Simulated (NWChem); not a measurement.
# BH2Br (SMILES [H]B([H])Br) at HCTH/93/6-31G(d) (Cartesian functions, COSMO-KS water, minbem 3)

Aim: the polarisability of BH2Br. 

The calculation is run with NWChem 7.3.0.

## Step 1: The system as given

BH2Br has 4 atoms, charge 0, and is taken as a singlet. As SMILES, `[H]B([H])Br`. Geometry: relaxed at GFN2-xTB.

Bond lengths: B1–Br4 1.842 Å, B1–H2 1.170 Å, B1–H3 1.170 Å. Angles: H2–B1–Br4 119.1°, H3–B1–Br4 119.1°, H2–B1–H3 121.9°.

## Step 2: The polarisability at HCTH/93/6-31G(d) (Cartesian functions, COSMO-KS water, minbem 3)

File geom.nw:

```
start geom
memory total 2200 mb
geometry units angstroms noautosym nocenter noautoz
   B        0.091040       0.150920      -0.000430
   H        1.259830       0.109070       0.015270
   H       -0.490130       1.165750      -0.019120
   Br      -0.860740      -1.425740       0.004280
end
basis
   B library 6-31G*
   H library 6-31G*
   Br library 6-31G*
end
cosmo
   solvent water
   do_cosmo_ks true
   minbem 3
end
dft
   xc hcth
   grid medium
   direct
   iterations 100
   mulliken
   print low
end
property
   response 1 0.0856
end
task dft property
```

The run is started by

```sh
$ nwchem geom.nw > geom.out
```

Output:

```text
[...]
 d= 0,ls=0.0,diis     1  -2601.4118744848 -2.67D+03  1.68D-02  2.67D+00     1.0
[...]
 d= 0,ls=0.0,diis     5  -2601.4512782923 -1.60D-08  2.75D-06  1.06D-08     9.6
         Total DFT energy =    -2601.451278292334
      One electron energy =    -3755.463217026238
           Coulomb energy =     1182.454488123858
    Exchange-Corr. energy =      -97.754016201032
 Nuclear repulsion energy =       69.216676470202
             COSMO energy =        0.094790340876
[...]
      Total Density - Mulliken Population Analysis
     ---------------------------------------------
    Atom       Charge   Shell Charges
 -----------   ------   -------------------------------------------------------
    1 B    5     4.96   1.99  0.58  1.40  0.45  0.44  0.10
    2 H    1     0.97   0.53  0.44
    3 H    1     0.97   0.53  0.44
    4 Br  35    35.10   2.00  1.98  6.00  1.92  5.99  1.61  3.91  0.34  1.21  7.10  2.89  0.15
[...]
 Anisotropic =      22.9301994
[...]
```

Wall time 27 s (1 thread of AMD EPYC 7B13 (Zen 3), shared host); peak memory 0.11 GiB.

## Step 3: Summary of results

Level: HCTH/93/6-31G* (Cartesian functions, COSMO-KS water, minbem 3).

| quantity | value |
| --- | --- |
| total energy | -2601.45128 Eh |
| solvent term in the energy | -2.6 kJ/mol |
| mean polarisability at ω = 0.0856 Eh | 28.3 bohr³ |

In words: Mulliken charges run from -0.10 on Br4 to +0.04 on B1.
